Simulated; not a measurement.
# GaGeSe3: a trial structure relaxed

Aim: relax a trial structure of GaGeSe3 and see where it ends.

Method: DFT PBE+D3(BJ), scalar-relativistic, plane waves, PAW.

## Step 1: The structure to begin with

It takes space group P3m1 (No. 156, trigonal). The conventional cell has a = 3.717 Å, b = 3.717 Å, c = 9.055 Å, α = 90.00°, β = 90.00°, γ = 120.00°. Ga (site symmetry 3m) is surrounded by 6 Se at 2.49 to 2.77 Å. Ge (site symmetry 3m) has 6 Se at 2.57 to 2.75 Å as nearest neighbours. Around Se (site symmetry 3m) lie 3 Ge at 2.57 Å. Se (site symmetry 3m) has 3 Ge at 2.75 Å and 3 Ga at 2.77 Å as nearest neighbours. Around Se (site symmetry 3m) lie 3 Ga at 2.49 Å.

As a file:

```
Ga Ge Se
1.0
     3.71708    0.00000    0.00000
    -1.85854    3.21909    0.00000
     0.00000    0.00000    9.05480
Ga Ge Se
1 1 3
Cartesian
  0.0000 2.1461 5.0808
  0.0000 0.0000 8.5394
  0.0000 2.1461 0.8913
  1.8585 1.0730 6.8277
  0.0000 0.0000 3.8123
```

The start is the relaxed end of an invented cell (made as: two kinds of sheet stacked in turn (P3m1, No. 156)), taken up again for a closer look.

## Step 2: A first look at the guess

input.yaml reads:

```yaml
crystal:
  lattice:
    - [3.7170838, 0.0, 0.0]
    - [-1.8585419, 3.219089, 0.0]
    - [0.0, 0.0, 9.0548028]
  atoms:
    - { symbol: Ga, position: [0.3333333, 0.6666667, 0.561119] }
    - { symbol: Ge, position: [0.0, 0.0, 0.943082] }
    - { symbol: Se, position: [0.3333333, 0.6666667, 0.098437] }
    - { symbol: Se, position: [0.6666667, 0.3333333, 0.754037] }
    - { symbol: Se, position: [0.0, 0.0, 0.421022] }
basis:
  ecutwfc: 420
kpoints:
  mp_grid: { grid: [6, 6, 2] }
hamiltonian:
  xc: pbe
  dispersion: d3bj
scf:
  occupations: { method: gaussian, width: 0.1 }
  lower_state_search: "off"
output:
  forces: true
  stress: true
  eigenvalues: true
```

Command:

```console
$ dft run input.yaml --threads 1 --pin off --max-ram 3072MiB --backend cpu --events-out ev --progress --plain --runs-dir out
```

The log of the run, shortened:

```text
[...]
SCF converged after 7 iterations
Free energy (F): -24488.596470 eV
[...]
E sigma→0 (E₀):  -24488.592724 eV
Entropy (-TS):   -0.007492 eV (-1.498 meV/atom)
Fermi energy:    9.238628 eV
[...]
--- Forces (eV/Å), atoms counted from 1 ---
  atom   1  Ga     0.00000000     0.00000000    -0.02354649
  atom   2  Ge     0.00000000    -0.00000000     0.04847974
  atom   3  Se     0.00000000     0.00000000     0.04886368
  atom   4  Se     0.00000000    -0.00000000    -0.04102264
  atom   5  Se     0.00000000     0.00000000    -0.03277882
[...]
--- Stress (GPa, compression-positive) ---
       -0.002186       0.000000       0.000000
        0.000000      -0.002186      -0.000000
        0.000000      -0.000000       0.339973
  P = ⅓ Tr σ = 0.1119 GPa (1.119 kbar)
--- Band table (eV; the first three rows and the last of 14) ---
[...]
```

Wall time 6.8 s (1 thread of AMD EPYC 7R43 (Zen 3), shared host); peak memory 0.39 GiB.

From the probe: pressure 0.1 GPa, largest force 0.05 eV/Å, gap on this mesh none (metal). The relaxation goes to the converged mesh at once.

## Step 3: Final relaxation

input.yaml, as its differences from that of step 2:

```diff
@@ -14,3 +14,3 @@
 kpoints:
-  mp_grid: { grid: [6, 6, 2] }
+  mp_grid: { grid: [12, 12, 4] }
 hamiltonian:
@@ -20,3 +20,2 @@
   occupations: { method: gaussian, width: 0.1 }
-  lower_state_search: "off"
 output:
@@ -25 +24,10 @@
   eigenvalues: true
+  write_density: true
+  write_potential: true
+  elf: true
+  volumetric_format: npy
+relax:
+  adjacent_minimum: "off"
+  f_tol: 0.01
+  max_steps: 80
+  cell: { stress_tol: 0.05 }
```

Command:

```console
$ dft run input.yaml --threads 1 --pin off --max-ram 3072MiB --backend cpu --events-out ev --progress --plain --runs-dir out
```

The log of the run, shortened:

```text
Warning: RAYON_NUM_THREADS=1 ignored (pool sized by the plan → 1); use --threads N
[...]
Pseudopotentials: kind: paw
Pseudopotential: Ga, paw, valence charge 13, recommended cutoff 420 eV (normal), Ga.paw
Pseudopotential: Ge, paw, valence charge 14, recommended cutoff 420 eV (normal), Ge.paw
Pseudopotential: Se, paw, valence charge 16, recommended cutoff 420 eV (normal), Se.paw
Functional definition: PBE
[...]
Crystal: 5 atoms, lattice volume = 108.346 Å³
Basis set: ecut = 420 eV, 2119 PW (Γ), exchange–correlation on 50×50×128 points (8 copies of the dense FFT grid, shifted against one another)
Bands: 45, of which v1, the nominal top of the filled ones, is band 38 counted from 1 (37 counted from 0)
Symmetry: 6 space group operations
Space group: P3m1 (ITA 156), of the structure as read, at distance tolerance 4.8e-5 Å
k-points: 69 of 576 (time reversal used)
[...]
       -0.004178       0.000000       0.000000
        0.000000      -0.004178      -0.000000
        0.000000      -0.000000       0.002410
  P = ⅓ Tr σ = -0.0020 GPa (-0.020 kbar)
--- Band table (eV; the first three rows and the last of 69) ---
[...]
--- Relaxed structure (1 steps of the walk, 1 accepted, 1 SCFs on fresh bases) ---
  F+E_penalty+E_count = -24488.58429326 eV   max|allowed force component| = 3.467e-3 eV/Å   (the final SCF, on the basis selected at the relaxed cell)
  cell:  # Å, volume = 108.3464 Å³
    - [3.7170838006953635, 0.0, 0.0]
    - [-1.8585419003476817, 3.2190889993977976, 0.0]
    - [0.0, 0.0, 9.0548028]
  atoms:
    - { symbol: Ga, position: [0.33333333333333326, 0.6666666666666665, 0.561119] }
    - { symbol: Ge, position: [-1.4802973606523386e-17, 1.8503716801359065e-17, 0.943082] }
    - { symbol: Se, position: [0.33333333333333326, 0.6666666666666665, 0.09843700000000001] }
    - { symbol: Se, position: [0.6666666666666666, 0.3333333333333333, 0.754037] }
    - { symbol: Se, position: [-1.4802973606523386e-17, 1.8503716801359065e-17, 0.42102200000000006] }
```

Wall time 71 s (1 thread of AMD EPYC 7R43 (Zen 3), shared host); peak memory 0.6 GiB.

The steps of the relaxation:

| step | E - E(step 1) (eV/cell) | largest force component (eV/Å) | pressure (GPa) | volume (Å³) |
| --- | --- | --- | --- | --- |
| 1 | 0.0000 | 0.0034 | 0.00 | 108.35 |
| 2 | 0.0000 | 0.0035 | 0.00 | 108.35 |

Step 1 is the start. Step 2 repeats the geometry before it on a plane-wave basis chosen anew for that cell, so its energy need not be comparable with the rows above.

|  | before | after | change |
| --- | --- | --- | --- |
| a (Å) | 3.717 | 3.717 | 0.0 % |
| b (Å) | 3.717 | 3.717 | 0.0 % |
| c (Å) | 9.055 | 9.055 | 0.0 % |
| volume (Å³/atom) | 21.67 | 21.67 | 0.0 % |
| shortest distance (Å) | 2.493 | 2.493 | 0.0 % |
| space group (0.01 Å) | P3m1 | P3m1 | same |

The run keeps the 6 symmetry operations of the start, so it could not have lowered the symmetry.

Density in a lattice plane of the grid's cell (edges 3.72 and 9.05 Å, at 0.000 of the third edge), which holds Ge and Se.

Values in e/Å³, 12 rows by 6 columns:
```
28.95  1.54  0.19  0.10  0.19  1.54
 0.38  0.26  0.21  0.23  0.21  0.26
 0.06  0.10  0.26  0.43  0.27  0.10
 0.04  0.06  0.18  0.30  0.19  0.07
 0.14  0.14  0.19  0.24  0.18  0.14
 1.46  0.67  0.27  0.18  0.27  0.67
42.48  2.86  0.28  0.09  0.28  2.86
 1.26  0.52  0.11  0.04  0.11  0.52
 0.10  0.07  0.05  0.05  0.05  0.07
 0.04  0.06  0.15  0.23  0.15  0.06
 0.18  0.17  0.28  0.39  0.28  0.17
 4.07  0.73  0.25  0.19  0.25  0.73
```
Columns run along the first of these edges and rows up along the second, over one cell in 6 and 12 even steps from the bottom left corner. Atoms in the plane (fractional): Ge at (1.00, 0.94), Se at (1.00, 0.42).

ELF in the same plane.

Ten even steps from '0' (0.02) to '9' (0.84):
```
0034212430
0243111342
4444444444
3335777533
0026888620
0015787510
0012454210
2212222212
6664222466
8887323788
2598424895
2598303895
9997202799
9973000379
4310010013
0002565200
0025888520
1136888631
3346777643
1245444542
```
Columns run along the first of these edges and rows up along the second, over one cell in 10 and 20 even steps from the bottom left corner. Atoms in the plane (fractional): Ge at (1.00, 0.94), Se at (1.00, 0.42).

Both are smooth fields of the valence electrons: close to the nuclei they are not physical.

The highest ELF values outside the cores: 0.87 beside Se, off the lines to its neighbours, 0.9 Å from Se; 0.81 on the Se–Ga line, 0.9 Å from Se; 0.81 in the shell around Se, 0.9 Å from Se.

## Step 4: Variant: xc_grid 3, lower_state_search off

input.yaml reads:

```yaml
crystal:
  lattice:
    - [3.7170838007, 0.0, 0.0]
    - [-1.8585419003, 3.2190889994, 0.0]
    - [0.0, 0.0, 9.0548028]
  atoms:
    - { symbol: Ga, position: [0.3333333333, 0.6666666667, 0.561119] }
    - { symbol: Ge, position: [0.0, 0.0, 0.943082] }
    - { symbol: Se, position: [0.3333333333, 0.6666666667, 0.098437] }
    - { symbol: Se, position: [0.6666666667, 0.3333333333, 0.754037] }
    - { symbol: Se, position: [0.0, 0.0, 0.421022] }
basis:
  ecutwfc: 420
  xc_grid: 3
kpoints:
  mp_grid: { grid: [12, 12, 4] }
hamiltonian:
  xc: pbe
  dispersion: d3bj
scf:
  occupations: { method: gaussian, width: 0.1 }
  lower_state_search: "off"
output:
  forces: true
  eigenvalues: true
  stress: true
```

Command:

```console
$ dft run input.yaml --threads 1 --pin off --max-ram 3072MiB --backend cpu --events-out ev --progress --plain --runs-dir out
```

The log of the run, shortened:

```text
Warning: RAYON_NUM_THREADS=1 ignored (pool sized by the plan → 1); use --threads N
[...]
[... 5 set-up lines as earlier in the session ...]
[...]
Crystal: 5 atoms, lattice volume = 108.346 Å³
Basis set: ecut = 420 eV, 2119 PW (Γ), exchange–correlation on 75×75×192 points (27 copies of the dense FFT grid, shifted against one another)
Bands: 45, of which v1, the nominal top of the filled ones, is band 38 counted from 1 (37 counted from 0)
[... 2 set-up lines as earlier in the session ...]
k-points: 69 of 576 (time reversal used)
[...]
SCF iter   1: F=—  HF=-24488.590290 eV  |F-HF|=—  |Δ(HF+E_count)|=         —  Δρ=2.50e-3  dr2=2.79e-2  ethr=1.77e-3  ⟨swp⟩=6.2  Hψ=11240  notcnv=0  defer=1
[...]
SCF iter   6: F=-24488.584297 eV  HF=-24488.584297 eV  |F-HF|=4.70e-8  |Δ(HF+E_count)|=   4.33e-7  Δρ=7.08e-6  dr2=7.39e-8  ethr=1.33e-10  ⟨swp⟩=7.1  Hψ=14320  notcnv=0
[...]
SCF converged after 6 iterations
Free energy (F): -24488.584297 eV
[...]
E sigma→0 (E₀):  -24488.581427 eV
Entropy (-TS):   -0.005740 eV (-1.148 meV/atom)
Fermi energy:    9.153043 eV
[...]
--- Forces (eV/Å), atoms counted from 1 ---
  atom   1  Ga     0.00000000    -0.00000000     0.00180057
  atom   2  Ge    -0.00000000     0.00000000    -0.00143548
  atom   3  Se     0.00000000    -0.00000000    -0.00031547
  atom   4  Se    -0.00000000     0.00000000     0.00342874
  atom   5  Se     0.00000000    -0.00000000    -0.00340907
[...]
--- Stress (GPa, compression-positive) ---
       -0.004258       0.000000       0.000000
        0.000000      -0.004258      -0.000000
        0.000000      -0.000000       0.002369
  P = ⅓ Tr σ = -0.0020 GPa (-0.020 kbar)
--- Band table (eV; the first three rows and the last of 69) ---
[...]
```

Run time: 27 s. Hardware: 1 thread of AMD EPYC 7R43 (Zen 3), shared host; peak memory 0.59 GiB.

| run | ending | energy change | pressure (GPa) | gap (eV) | force (eV/Å) | cycles | time |
| --- | --- | --- | --- | --- | --- | --- | --- |
| step 3 | converged | 0 | 0.0 | 0.00 | 0.00 | - | 71 s |
| variant | converged | 0.0 meV/atom | 0.0 | 0.00 | 0.00 | 6 | 27 s |

Changing the numerical grids and search for lower states leaves the energy as it was (0.0 meV/atom).

## Step 5: What came out

| quantity | value |
| --- | --- |
| symmetry at the end (tolerance 0.05 Å) | space group P3m1 (No. 156) |
| conventional cell | a = 3.717 Å, b = 3.717 Å, c = 9.055 Å, α = 90.00°, β = 90.00°, γ = 120.00° |
| volume | 21.67 Å³/atom |
| energy over the elements | -0.36 eV/atom |
| gap on the mesh | none (metal) |

The space group P3m1 (No. 156) is kept, at nearly the size of the first guess. It lies below the elements, which doesn't yet make it stable: competing phases were not computed in this session. No finished test with a distortion of lower symmetry is shown, so the end may be a saddle point. The final runs have no spin polarisation, so no magnetic state was tried and one may lie lower.
